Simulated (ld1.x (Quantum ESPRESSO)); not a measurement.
# Pseudopotential generation for hafnium: ultrasoft, LDA (PW92), part 2 of 2

Aim: build the potential from the settings below, then test how well it stands in for the atom: other configurations, scattering, ghost states and the plane-wave cutoff that it needs.

ld1.x (Quantum ESPRESSO) 7.5; LDA (PW92), scalar-relativistic. The steps go on from the part before.

### Step 3. Transferability test

The input, Hf.test.in:

```
 &input
   title='Hf', zed=72., rel=1, dft='PW', iswitch=2,
   config='[Xe] 4f14 5d2 6s1 6p0'
 /
 &test
   file_pseudo='Hf.UPF', nconf=10,
   configts(1)='4f14 5d2 6s1 6p0',
   configts(2)='4f14 5d2 6s2 6p0',
   configts(3)='4f14 5d2 6s0 6p0',
   configts(4)='4f14 5d1 6s0 6p0',
   configts(5)='4f14 5d2.5 6s1.5 6p0',
   configts(6)='4f14 5d2 6s0 6p1',
   configts(7)='4f14 5d1 6s2 6p1',
   configts(8)='4f14 5d1 6s2 6p0',
   configts(9)='4f14 5d2 6s1 6p0', lsdts(9)=1,
   configts(10)='4f14 5d2 6s2 6p0', lsdts(10)=1
 /
```

On the command line:

```sh
$ ld1.x < Hf.test.in > Hf.test.out
```

Hf.test.out, the pseudopotential blocks, each with the warnings that came before it:

```text
     ---------------------- Testing the pseudopotential ----------------------

     Hf
     scalar relativistic calculation

     atomic number is 72.00   valence charge is 18.00
     dft =PW   lsd =0 sic =0 latt =0  beta=0.20 tr2=1.0E-14
     mesh =1271 r(mesh) =  99.31870 xmin = -7.00 dx = 0.01250

     n l     nl             e AE (Ry)        e PS (Ry)    De AE-PS (Ry)
     4 3     4F   1(14.00)       -1.76886       -1.76886        0.00000
     3 2     5D   1( 2.00)       -0.69686       -0.69686        0.00000
     1 0     6S   1( 1.00)       -0.82716       -0.82716        0.00000
     2 1     6P   1( 0.00)       -0.47902       -0.47902        0.00000

     eps = 4.7E-17  iter =  4

     Etot =  -30137.796913 Ry,  -15068.898456 Ha, -410045.616195 eV
     Etotps =  -421.805569 Ry,    -210.902785 Ha,   -5738.957134 eV

     Ekin =     212.244686 Ry,     106.122343 Ha,    2887.736062 eV
     Encl =    -628.089430 Ry,    -314.044715 Ha,   -8545.592037 eV
     Ehrt =     310.809026 Ry,     155.404513 Ha,    4228.772233 eV
     Ecxc =    -150.155692 Ry,     -75.077846 Ha,   -2042.972266 eV
     (Ecc =     -88.116701 Ry,     -44.058350 Ha,   -1198.888791 eV)
     Epseu=    -166.614160 Ry,     -83.307080 Ha,   -2266.901126 eV

     ---------------------- End of pseudopotential test ----------------------

     Warning: n=4, l=3 expected 0 nodes, found 1
     ---------------------- Testing the pseudopotential ----------------------

     Hf
     [...]
     n l     nl             e AE (Ry)        e PS (Ry)    De AE-PS (Ry)
     4 3     4F   1(14.00)       -1.25196       -1.24828       -0.00368
     3 2     5D   1( 2.00)       -0.21095       -0.21059       -0.00036
     1 0     6S   1( 2.00)       -0.38671       -0.38656       -0.00015
     2 1     6P   1( 0.00)       -0.10768       -0.10779        0.00011

     eps = 7.3E-16  iter = 13

     Etot =  -30138.398915 Ry,  -15069.199457 Ha, -410053.806855 eV
     Etotps =  -422.407645 Ry,    -211.203823 Ha,   -5747.148795 eV
     dEtot_ae =      -0.602002 Ry
     dEtot_ps =      -0.602076 Ry,   Delta E=       0.000074 Ry

     [...]
     ---------------------- End of pseudopotential test ----------------------

     ---------------------- Testing the pseudopotential ----------------------

     Hf
     [...]
     n l     nl             e AE (Ry)        e PS (Ry)    De AE-PS (Ry)
     4 3     4F   1(14.00)       -2.37135       -2.37783        0.00648  !
     3 2     5D   1( 2.00)       -1.25059       -1.25361        0.00303
     1 0     6S   1( 0.00)       -1.30776       -1.30944        0.00168
     2 1     6P   1( 0.00)       -0.89097       -0.89278        0.00181

     eps = 1.6E-16  iter = 10

     Etot =  -30136.731536 Ry,  -15068.365768 Ha, -410031.121014 eV
     Etotps =  -420.739234 Ry,    -210.369617 Ha,   -5724.448896 eV
     dEtot_ae =       1.065376 Ry
     dEtot_ps =       1.066336 Ry,   Delta E=      -0.000960 Ry

     [...]
     ---------------------- End of pseudopotential test ----------------------

     ---------------------- Testing the pseudopotential ----------------------

     Hf
     [...]
     n l     nl             e AE (Ry)        e PS (Ry)    De AE-PS (Ry)
     4 3     4F   1(14.00)       -3.27186       -3.30592        0.03406  !
     3 2     5D   1( 1.00)       -2.01575       -2.04009        0.02434  !
     1 0     6S   1( 0.00)       -1.91941       -1.93188        0.01247  !
     2 1     6P   1( 0.00)       -1.41430       -1.41738        0.00307

     eps = 8.4E-17  iter =  9

     Etot =  -30135.107137 Ry,  -15067.553568 Ha, -410009.019933 eV
     Etotps =  -419.102539 Ry,    -209.551270 Ha,   -5702.180535 eV
     dEtot_ae =       2.689776 Ry
     dEtot_ps =       2.703030 Ry,   Delta E=      -0.013255 Ry

     [...]
     ---------------------- End of pseudopotential test ----------------------

     ---------------------- Testing the pseudopotential ----------------------

     Hf
     [...]
     n l     nl             e AE (Ry)        e PS (Ry)    De AE-PS (Ry)
     4 3     4F   1(14.00)       -1.19671       -1.19952        0.00280
     3 2     5D   1( 2.50)       -0.18157       -0.18038       -0.00119
     1 0     6S   1( 1.50)       -0.37206       -0.37215        0.00010
     2 1     6P   1( 0.00)       -0.10270       -0.10325        0.00054

     eps = 7.6E-15  iter = 12

     Etot =  -30138.307356 Ry,  -15069.153678 Ha, -410052.561135 eV
     Etotps =  -422.315576 Ry,    -211.157788 Ha,   -5745.896123 eV
     dEtot_ae =      -0.510444 Ry
     dEtot_ps =      -0.510006 Ry,   Delta E=      -0.000437 Ry

     [...]
     ---------------------- End of pseudopotential test ----------------------

     ---------------------- Testing the pseudopotential ----------------------

     Hf
     [...]
     n l     nl             e AE (Ry)        e PS (Ry)    De AE-PS (Ry)
     4 3     4F   1(14.00)       -1.87519       -1.89244        0.01725  !
     3 2     5D   1( 2.00)       -0.78203       -0.78458        0.00255
     1 0     6S   1( 0.00)       -0.88998       -0.89045        0.00047
     2 1     6P   1( 1.00)       -0.53249       -0.53235       -0.00014

     eps = 1.7E-15  iter = 10

     Etot =  -30137.444653 Ry,  -15068.722326 Ha, -410040.823458 eV
     Etotps =  -421.452971 Ry,    -210.726486 Ha,   -5734.159796 eV
     dEtot_ae =       0.352260 Ry
     dEtot_ps =       0.352598 Ry,   Delta E=      -0.000338 Ry

     [...]
     ---------------------- End of pseudopotential test ----------------------

     ---------------------- Testing the pseudopotential ----------------------

     Hf
     [...]
     n l     nl             e AE (Ry)        e PS (Ry)    De AE-PS (Ry)
     4 3     4F   1(14.00)       -1.50674       -1.51279        0.00606  !
     3 2     5D   1( 1.00)       -0.38266       -0.38981        0.00715  !
     1 0     6S   1( 2.00)       -0.49439       -0.49618        0.00179
     2 1     6P   1( 1.00)       -0.17400       -0.17390       -0.00010

     eps = 5.8E-15  iter = 15

     Etot =  -30138.245384 Ry,  -15069.122692 Ha, -410051.717954 eV
     Etotps =  -422.251669 Ry,    -211.125835 Ha,   -5745.026634 eV
     dEtot_ae =      -0.448471 Ry
     dEtot_ps =      -0.446100 Ry,   Delta E=      -0.002371 Ry

     [...]
     ---------------------- End of pseudopotential test ----------------------

     ---------------------- Testing the pseudopotential ----------------------

     Hf
     [...]
     n l     nl             e AE (Ry)        e PS (Ry)    De AE-PS (Ry)
     4 3     4F   1(14.00)       -1.94260       -1.94104       -0.00156
     3 2     5D   1( 1.00)       -0.80465       -0.81073        0.00608  !
     1 0     6S   1( 2.00)       -0.88816       -0.88957        0.00141
     2 1     6P   1( 0.00)       -0.51746       -0.51641       -0.00106

     eps = 4.0E-15  iter = 11

     Etot =  -30137.904408 Ry,  -15068.952204 Ha, -410047.078748 eV
     Etotps =  -421.911177 Ry,    -210.955589 Ha,   -5740.394004 eV
     dEtot_ae =      -0.107496 Ry
     dEtot_ps =      -0.105608 Ry,   Delta E=      -0.001888 Ry

     [...]
     ---------------------- End of pseudopotential test ----------------------

     ---------------------- Testing the pseudopotential ----------------------

     Hf
     [...]
     n l     nl             e AE (Ry)        e PS (Ry)    De AE-PS (Ry)
     4 3     4F   1( 7.00)       -1.76512       -1.77281        0.00769  !
     3 2     5D   1( 2.00)       -0.73908       -0.74096        0.00188
     1 0     6S   1( 1.00)       -0.86983       -0.86979       -0.00004
     2 1     6P   1( 0.00)       -0.50765       -0.50894        0.00129
     4 3     4F   2( 7.00)       -1.75025       -1.75781        0.00756  !
     3 2     5D   2( 0.00)       -0.62021       -0.62203        0.00182
     1 0     6S   2( 0.00)       -0.74292       -0.74472        0.00180
     2 1     6P   2( 0.00)       -0.41597       -0.41582       -0.00015

     eps = 7.2E-15  iter = 11

     Etot =  -30137.884319 Ry,  -15068.942160 Ha, -410046.805424 eV
     Etotps =  -421.892837 Ry,    -210.946418 Ha,   -5740.144467 eV
     dEtot_ae =      -0.087407 Ry
     dEtot_ps =      -0.087267 Ry,   Delta E=      -0.000139 Ry

     [...]
     ---------------------- End of pseudopotential test ----------------------

     ---------------------- Testing the pseudopotential ----------------------

     Hf
     [...]
     n l     nl             e AE (Ry)        e PS (Ry)    De AE-PS (Ry)
     4 3     4F   1( 7.00)       -1.24759       -1.24676       -0.00082
     3 2     5D   1( 2.00)       -0.23758       -0.23830        0.00072
     1 0     6S   1( 1.00)       -0.40814       -0.40777       -0.00037
     2 1     6P   1( 0.00)       -0.11781       -0.11818        0.00037
     4 3     4F   2( 7.00)       -1.23617       -1.23660        0.00043
     3 2     5D   2( 0.00)       -0.16818       -0.16751       -0.00067
     1 0     6S   2( 1.00)       -0.35398       -0.35423        0.00024
     2 1     6P   2( 0.00)       -0.09224       -0.09215       -0.00010

     eps = 3.9E-16  iter = 12

     Etot =  -30138.433544 Ry,  -15069.216772 Ha, -410054.278013 eV
     Etotps =  -422.442974 Ry,    -211.221487 Ha,   -5747.629465 eV
     dEtot_ae =      -0.636632 Ry
     dEtot_ps =      -0.637405 Ry,   Delta E=       0.000773 Ry

     [...]
     ---------------------- End of pseudopotential test ----------------------
```

Excitation and ionisation energies from 4f14 5d2 6s1 6p0, with the error of the potential. Spin-polarised rows fill open shells by Hund's rule and count from the unpolarised reference. A star marks tests that logged a warning.

```csv
valence configuration,charge,ΔE all-electron (eV),error AE − PS (meV)
4f14 5d2 6s2 6p0 *,0,-8.191,+1.0
4f14 5d2 6s0 6p0,+2,14.495,-13
4f14 5d1 6s0 6p0,+3,36.596,-180
4f14 5d2.5 6s1.5 6p0,0,-6.945,-5.9
4f14 5d2 6s0 6p1,+1,4.793,-4.6
4f14 5d1 6s2 6p1,0,-6.102,-32
4f14 5d1 6s2 6p0,+1,-1.463,-26
4f14 5d2 6s1 6p0 (spin-polarised),+1,-1.189,-1.9
4f14 5d2 6s2 6p0 (spin-polarised),0,-8.662,+11
```

### Step 4. Scattering by logarithmic derivatives

Taken from the files of the generation run. The phase is arctan(r·u′/u) with u = r·R, unwrapped, with energies in Ry. A pole is an energy at which the radial function vanishes at the test radius. The pseudo phase is shifted by a multiple of π to meet the all-electron one at the reference energy. Levels narrower than the energy grid can be missing from the poles. The last column is the largest difference on the grid between −1 and +1 Ry.

```tsv
channel	radius (bohr)	reference (Ry)	poles AE	poles PS	window around the reference with phases within 0.05 rad (Ry)	largest difference near zero (rad)
s	4.50	-0.83	-0.60, 1.98	-0.60, 1.60, 2.09	below 1.6	0.012
p	4.50	-0.48	-3.15, 0.02, 2.81	0.00, 2.75, 4.71	-3.1 to 0.6	0.107
d	4.50	-0.70	-0.64, 1.21, 4.30	-0.64, 1.21, 4.04	below 2.2	0.000
f	4.50	-1.77	-1.77, 0.95, 3.21	-1.77, 0.96, 3.31	below 1.8	0.002
```

Phases (rad) along the scan:

| E (Ry) | p AE | p PS | d AE | d PS |
| --- | --- | --- | --- | --- |
| -4.00 | 1.450 | -1.692 | 1.454 | 1.454 |
| -3.52 | 1.440 | -1.702 | 1.445 | 1.445 |
| -3.04 | -1.713 | -1.715 | 1.434 | 1.434 |
| -2.56 | -1.731 | -1.733 | 1.419 | 1.419 |
| -2.08 | -1.757 | -1.759 | 1.398 | 1.398 |
| -1.60 | -1.802 | -1.804 | 1.364 | 1.364 |
| -1.12 | -1.908 | -1.912 | 1.286 | 1.286 |
| -0.64 | -2.696 | -2.702 | -1.557 | -1.557 |
| -0.16 | -4.611 | -4.616 | -2.020 | -2.020 |
| 0.32 | -4.817 | -4.838 | -3.882 | -3.882 |
| 0.80 | -5.024 | -5.131 | -4.585 | -4.586 |
| 1.28 | -6.508 | -7.156 | -4.728 | -4.729 |
| 1.76 | -7.627 | -7.684 | -4.830 | -4.835 |
| 2.24 | -7.777 | -7.794 | -5.045 | -5.093 |
| 2.72 | -7.844 | -7.851 | -7.046 | -7.309 |
| 3.20 | -7.895 | -7.896 | -7.680 | -7.721 |
| 3.68 | -7.953 | -7.954 | -7.788 | -7.813 |
| 4.16 | -8.068 | -8.132 | -7.841 | -7.866 |
| 4.64 | -8.816 | -10.947 | -7.882 | -7.916 |

### Step 5. Plane-wave convergence, by spherical Bessel functions

A separate test, outside the generator: the pseudo-atom's Hamiltonian at the reference potential is diagonalised in spherical Bessel functions j_l(qr) that vanish at 20 bohr, with q² up to the cutoff.

All-electron valence levels (Ry): 6s -0.8272, 6p -0.4790, 5d -0.6969, 4f -1.7689. The lowest levels of each channel (Ry) by cutoff; the last column sums, over occupied levels, occupation times the distance from the level at 400 Ry. A positive value at high cutoff is not a bound level.

| cutoff (Ry) | s #1 | p #1 | d #1 | f #1 | Σ f·Δε (mRy) |
| --- | --- | --- | --- | --- | --- |
| 8 | -0.8270 | -0.4790 | -0.6894 | -0.0664 | 23850.9 |
| 18 | -0.8272 | -0.4790 | -0.6968 | -0.0666 | 23832.4 |
| 35 | -0.8272 | -0.4790 | -0.6969 | -0.0668 | 23829.4 |
| 55 | -0.8272 | -0.4790 | -0.6969 | -0.0674 | 23821.8 |
| 90 | -0.8272 | -0.4790 | -0.6969 | -1.1725 | 8349.2 |
| 140 | -0.8272 | -0.4790 | -0.6969 | -1.7582 | 150.6 |
| 230 | -0.8272 | -0.4790 | -0.6969 | -1.7683 | 8.5 |
| 400 | -0.8272 | -0.4790 | -0.6969 | -1.7689 | 0.0 |

The sum stays within 10 mRy from 230 Ry and within 1 mRy only somewhere over 300 Ry. The sum leaves out empty levels, which can need more. Ghost test: no level below the all-electron spectrum of its channel (s, p, d, f tested).

### Step 6. Summary of results

This closing draws on all 2 parts.

| quantity | value |
| --- | --- |
| cutoffs for 10 and 1 mRy, occupied levels | 230 Ry and over 300 Ry |
| bound ghosts | none found |
| largest test error (AE − PS), unpolarised tests | -180 meV, for 4f14 5d1 6s0 6p0 |
| largest phase difference near zero energy, channels read | 0.107 rad |
| lowest eigenvalue of the overlap (Bessel basis) | 0.147 (p) |
| density cutoff estimated by the generator | 1130 Ry |

In words: By total energies transferability is poor: the largest error is 180 meV on 36.6 eV, for 4f14 5d1 6s0 6p0. The potential is very hard: the looser tolerance needs 230 Ry. The tighter tolerance needs over 300 Ry, and converged work needs a cutoff nearer that. The slowest occupied level is 4f: taken alone it needs 230 Ry to come within 1 mRy, against 12 Ry for 5d. No bound ghost shows below the valence levels. Of the channels read, p scatters worst near zero energy, by up to 0.11 rad. These are tests on the free atom; a crystal test is still owed.

The calculation behind this took 4.4 s of wall time on one thread of Intel Xeon Platinum 8375C. The machine was shared, so the time is rough.
